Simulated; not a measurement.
# SrBi: the cost of one run

Program: an electronic-structure code. Level of theory: DFT PBE, scalar-relativistic, plane waves, PAW. These are calculated values, not measurements.

### 1 Starting point

The structure is hexagonal, space group P-6m2 (No. 187). The conventional cell has a = 3.517 Å, b = 3.517 Å, c = 5.968 Å, α = 90.00°, β = 90.00°, γ = 120.00°. Around Bi (site symmetry -6m2) lie 6 Bi at 3.52 Å and 6 Pb at 3.61 Å. Around Pb (site symmetry -6m2) lie 6 Pb at 3.52 Å and 6 Bi at 3.61 Å.

Coordinates:

```
Bi Pb
1.0
     3.51724    0.00000    0.00000
    -1.75862    3.04602    0.00000
     0.00000    0.00000    5.96805
Bi Pb
1 1
Cartesian
  0.0000 0.0000 2.9840
  1.7586 1.0153 0.0000
```

It goes back to an entry of the Materials Project.

It is the result of an earlier relaxation at this level (volume 31.97 Å³/atom; gap on the mesh: none (metal)).

### 2 Swap Pb → Sr

SrBi starts from the relaxed positions of BiPb, with all lengths scaled by 1.112 from the atoms' radii.

### 3 A first look at the start (SrBi)

The input, input.yaml:

```yaml
crystal:
  lattice:
    - [3.9126316441, 0.0, 0.0]
    - [-1.956315822, 3.3884383994, 0.0]
    - [0.0, 0.0, 6.6389527911]
  atoms:
    - { symbol: Bi, position: [0.0, 0.0, 0.5] }
    - { symbol: Sr, position: [0.6666666667, 0.3333333333, 0.0] }
basis:
  ecutwfc: 420
kpoints:
  mp_grid: { grid: [6, 6, 4] }
hamiltonian:
  xc: pbe
scf:
  occupations: { method: gaussian, width: 0.1 }
output:
  forces: true
  stress: true
  eigenvalues: true
```

Launch:

```console
dft run input.yaml --threads 1 --pin off --max-ram 1331MiB --backend cpu --events-out ev --progress --plain --runs-dir out
```

What time and memory should one allow on 1 thread of an x86-64 CPU, shared host?

About 2 s, with a peak of 0.44 GiB.
